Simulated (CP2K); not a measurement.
# PM6 run of CH2InNO (SMILES O=C=[N][InH2])

Aim: the vertical singlet–triplet gap of CH2InNO at PM6, from 2 runs. 

The results are computed with CP2K 2026.2.

4 further runs of the same task are left out: 1 that didn't finish, 3 set aside as unsound or not needed.

### Step 1. The structure to begin with

CH2InNO has 6 atoms, charge 0, and is taken as a singlet. SMILES: `O=C=[N][InH2]`. Geometry: a GFN2-xTB relaxation, a rough one for these elements and not checked as a minimum.

Bond lengths: O1–C2 1.159 Å, C2–N3 1.191 Å, N3–In4 2.007 Å, In4–H5 1.695 Å, In4–H6 1.697 Å. Angles: O1–C2–N3 179.3°, C2–N3–In4 175.8°, N3–In4–H5 115.2°, N3–In4–H6 116.4°, H5–In4–H6 128.4°.

### Step 2. Energy and gradient at PM6

mol.inp

```
&FORCE_EVAL
 METHOD QS
 &DFT
  CHARGE 0
  MULTIPLICITY 1
  # Quickstep
  &QS
   METHOD PM6
   EPS_DEFAULT 1.0E-10
   &SE
    &COULOMB
     CUTOFF [angstrom] 50
     RC_RANGE [angstrom] 0
    &END COULOMB
    &EXCHANGE
     CUTOFF [angstrom] 50
     RC_RANGE [angstrom] 0
    &END EXCHANGE
   &END SE
  &END QS
  # isolated system
  &POISSON
   PERIODIC NONE
   POISSON_SOLVER ANALYTIC
  &END POISSON
  # self-consistent field
  &SCF
   SCF_GUESS ATOMIC
   EPS_SCF 1.0E-06
   MAX_SCF 150
   &DIAGONALIZATION
    ALGORITHM STANDARD
   &END DIAGONALIZATION
   &MIXING
    METHOD DIRECT_P_MIXING
    ALPHA 0.4
   &END MIXING
  &END SCF
  # extra output
  &PRINT
   &MOMENTS
    PERIODIC F
    REFERENCE COM
    MAX_MOMENT 1
   &END MOMENTS
   &MO ON
    ENERGIES T
    OCCUPATION_NUMBERS T
    NDIGITS 6
    &EACH
     QS_SCF 0
    &END EACH
    ADD_LAST NUMERIC
   &END MO
   &HIRSHFELD OFF
   &END HIRSHFELD
  &END PRINT
 &END DFT
 &SUBSYS
  # box in angstrom
  &CELL
   ABC [angstrom] 13.1 14.2 13.4
   PERIODIC NONE
  &END CELL
  &COORD
   UNIT bohr
   O      2.8818512    -4.3613934     2.2313319
   C      1.7912147    -2.6919149     1.3272302
   N      0.6867076    -0.9757601     0.3781909
   In    -1.2955017     1.9634254    -0.9720751
   H     -1.0403320     2.4482158    -4.1286169
   H     -3.0239586     3.6174082     1.1639201
  &END COORD
  &TOPOLOGY
   &CENTER_COORDINATES
   &END CENTER_COORDINATES
  &END TOPOLOGY
 &END SUBSYS
 &PRINT
  &FORCES ON
  &END FORCES
 &END PRINT
&END FORCE_EVAL
&GLOBAL
 PROJECT mol
 RUN_TYPE ENERGY_FORCE
 PRINT_LEVEL MEDIUM
&END GLOBAL
```

The run is started by

```
OMP_NUM_THREADS=1 cp2k.psmp -i mol.inp > mol.out 2>&1
```

The program printed:

```text
CP2K| version string:                                       CP2K version 2026.2
[...]
 GLOBAL| Method name                                                        CP2K
[...]
 GLOBAL| Run type                                                   ENERGY_FORCE
[...]
                             - Atoms:                                          6
[...]
                             - Spherical basis functions:                     18
[...]
 Number of electrons:                                                         20
[...]
     1 P_Mix/Diag. 0.40E+00    0.0     0.70210124       -19.9730032926 -2.00E+01
[...]
    15 DIIS/Diag.  0.14E-06    0.0     0.00000025       -24.6979473356 -1.62E-11
  *** SCF run converged in    15 steps ***
  Core-core repulsion energy [eV]:                            932.53078260313089
  Core Hamiltonian energy [eV]:                             -1102.55947061926440
  Two-electron integral energy [eV]:                        -1004.07327480597178
  Electronic energy [eV]:                                   -1604.59610802225029
  Total energy [eV]:                                         -672.06532541911952
  Atomic reference energy [eV]:                               674.30780116367521
  Heat of formation [kcal/mol]:                                51.71272326639158
[...]
 SE_DIPOLE| Moment [Debye]          2.74853470      -4.09447723       1.90717311
 SE_DIPOLE| Derivative [a.u.]       0.00000000       0.00000000       0.00000000
 ENERGY| Total FORCE_EVAL ( QS ) energy [hartree]            -24.697947335640560
 FORCES| Atomic forces [hartree/bohr]
 FORCES|   Atom     x               y               z               |f|
 FORCES|      1  2.64791612E-02 -4.06328493E-02  2.12639398E-02   5.29559209E-02
 FORCES|      2 -1.58457771E-02  2.41237159E-02 -1.13618378E-02   3.10182798E-02
 FORCES|      3  1.75162280E-02 -2.50513702E-02  9.46682605E-03   3.20001591E-02
 FORCES|      4  1.02031985E-02 -1.50417207E-02  8.74089150E-03   2.01683367E-02
 FORCES|      5  8.50337830E-03  1.21985650E-02 -8.87228473E-02   8.99603027E-02
 FORCES|      6 -4.68561889E-02  4.44036593E-02  6.06130277E-02   8.85501357E-02
 FORCES| Sum    -5.55111512E-17  8.32667268E-17 -2.08166817E-16
 FORCES| Total atomic force                                       2.30972421E-16
[...]
```

Run time: 0.86 s. Hardware: 1 thread of Intel Xeon 6975P-C (Granite Rapids), shared host; peak memory 0.19 GiB.

### Step 3. The triplet, same level

mol.inp

```
&GLOBAL
 PROJECT mol
 RUN_TYPE ENERGY_FORCE
 PRINT_LEVEL MEDIUM
&END GLOBAL

&FORCE_EVAL
 METHOD QUICKSTEP
 &DFT
  CHARGE 0
  MULTIPLICITY 3
  SPIN_POLARIZED T
  &QS
   METHOD PM6
   EPS_DEFAULT 1.0E-10
   &SE
    &COULOMB
     CUTOFF [angstrom] 50
     RC_RANGE [angstrom] 0
    &END COULOMB
    &EXCHANGE
     CUTOFF [angstrom] 50
     RC_RANGE [angstrom] 0
    &END EXCHANGE
   &END SE
  &END QS
  &POISSON
   PERIODIC NONE
   POISSON_SOLVER ANALYTIC
  &END POISSON
  &SCF
   SCF_GUESS ATOMIC
   EPS_SCF 1.0E-06
   MAX_SCF 50
   &OT ON
    MINIMIZER CG
    PRECONDITIONER FULL_ALL
   &END OT
   &OUTER_SCF
    EPS_SCF 1.0E-06
    MAX_SCF 10
   &END OUTER_SCF
  &END SCF
  &PRINT
   &MOMENTS
    PERIODIC F
    REFERENCE COM
    MAX_MOMENT 1
   &END MOMENTS
   &MO_CUBES
    NLUMO 3
    NHOMO -1
    WRITE_CUBE F
   &END MO_CUBES
   &HIRSHFELD OFF
   &END HIRSHFELD
  &END PRINT
 &END DFT
 &SUBSYS
  &CELL
   ABC [angstrom] 13.1 14.2 13.4
   PERIODIC NONE
  &END CELL
  &COORD
   UNIT bohr
   O      2.8818512    -4.3613934     2.2313319
   C      1.7912147    -2.6919149     1.3272302
   N      0.6867076    -0.9757601     0.3781909
   In    -1.2955017     1.9634254    -0.9720751
   H     -1.0403320     2.4482158    -4.1286169
   H     -3.0239586     3.6174082     1.1639201
  &END COORD
  &TOPOLOGY
   &CENTER_COORDINATES
   &END CENTER_COORDINATES
  &END TOPOLOGY
 &END SUBSYS
 &PRINT
  &FORCES ON
  &END FORCES
 &END PRINT
&END FORCE_EVAL
```

The run is started by

```
OMP_NUM_THREADS=1 cp2k.psmp -i mol.inp -o mol.out
```

The program printed:

```text
CP2K| version string:                                       CP2K version 2026.2
[...]
 GLOBAL| Method name                                                        CP2K
[...]
 GLOBAL| Run type                                                   ENERGY_FORCE
[...]
                             - Atoms:                                          6
[...]
                             - Spherical basis functions:                     18
[...]
 Number of electrons:                                                         11
[...]
     1 OT CG       0.15E+00    0.0     0.23596089       -20.9038500561 -2.09E+01
[...]
    19 OT CG       0.11E+01    0.0     0.00000091       -24.5562777537 -4.26E-10
  *** SCF run converged in    19 steps ***
  Core-core repulsion energy [eV]:                            932.53078260313089
  Core Hamiltonian energy [eV]:                             -1079.42421135007271
  Two-electron integral energy [eV]:                        -1042.63374259569764
  Electronic energy [eV]:                                   -1600.74108264792153
  Total energy [eV]:                                         -668.21030004479076
  Atomic reference energy [eV]:                               674.30780116367521
  Heat of formation [kcal/mol]:                               140.61172734773609
[...]
 SE_DIPOLE| Moment [Debye]          0.19569587      -0.22545016      -0.12764783
 SE_DIPOLE| Derivative [a.u.]       0.00000000       0.00000000       0.00000000
 *** WARNING in qs_scf_post_se.F:140 :: Printing of MO cube files not ***
 *** implemented for Semi-Empirical method.                           ***
 ENERGY| Total FORCE_EVAL ( QS ) energy [hartree]            -24.556277753869924
 FORCES| Atomic forces [hartree/bohr]
 FORCES|   Atom     x               y               z               |f|
 FORCES|      1  2.62458772E-02 -4.25214758E-02  3.09232386E-02   5.87636679E-02
 FORCES|      2  4.83791909E-02 -7.10234858E-02  2.52687529E-02   8.95733862E-02
 FORCES|      3 -2.61083767E-02  4.16282111E-02 -2.37723920E-02   5.45864628E-02
 FORCES|      4 -2.71504862E-03  4.87633738E-03  7.78529243E-04   5.63526956E-03
 FORCES|      5  4.11629007E-03  1.77271167E-02 -8.92254923E-02   9.10625224E-02
 FORCES|      6 -4.99179328E-02  4.93132963E-02  5.60273636E-02   8.97923532E-02
 FORCES| Sum    -1.17961196E-16  8.32667268E-17 -6.93889390E-18
 FORCES| Total atomic force                                       1.44555664E-16
[...]
```

Run time: 1.9 s. Hardware: 1 thread of Intel Xeon 6975P-C (Granite Rapids), shared host; peak memory 0.19 GiB.

### Step 4. Outcome

Level: PM6.

| quantity | value |
| --- | --- |
| singlet: total energy | -24.69795 Eh |
| singlet: dipole moment | 5.29 D |
| singlet: HOMO energy | -10.36 eV |
| singlet: heat of formation at this unrelaxed shape | 51.7 kcal/mol |
| singlet: largest force on an atom | 4.626 eV/Å |
| triplet: total energy | -24.55628 Eh |
| triplet: dipole moment | 0.32 D |
| triplet: heat of formation at this unrelaxed shape | 140.6 kcal/mol |
| triplet: largest force on an atom | 4.683 eV/Å |
| vertical energy of the triplet above the singlet | 3.855 eV |

**Reading.** At this shape the triplet lies 3.86 eV (89 kcal/mol) above the singlet. The largest force (singlet) is 4.63 eV/Å: the shape isn't a stationary point for this species at this level.
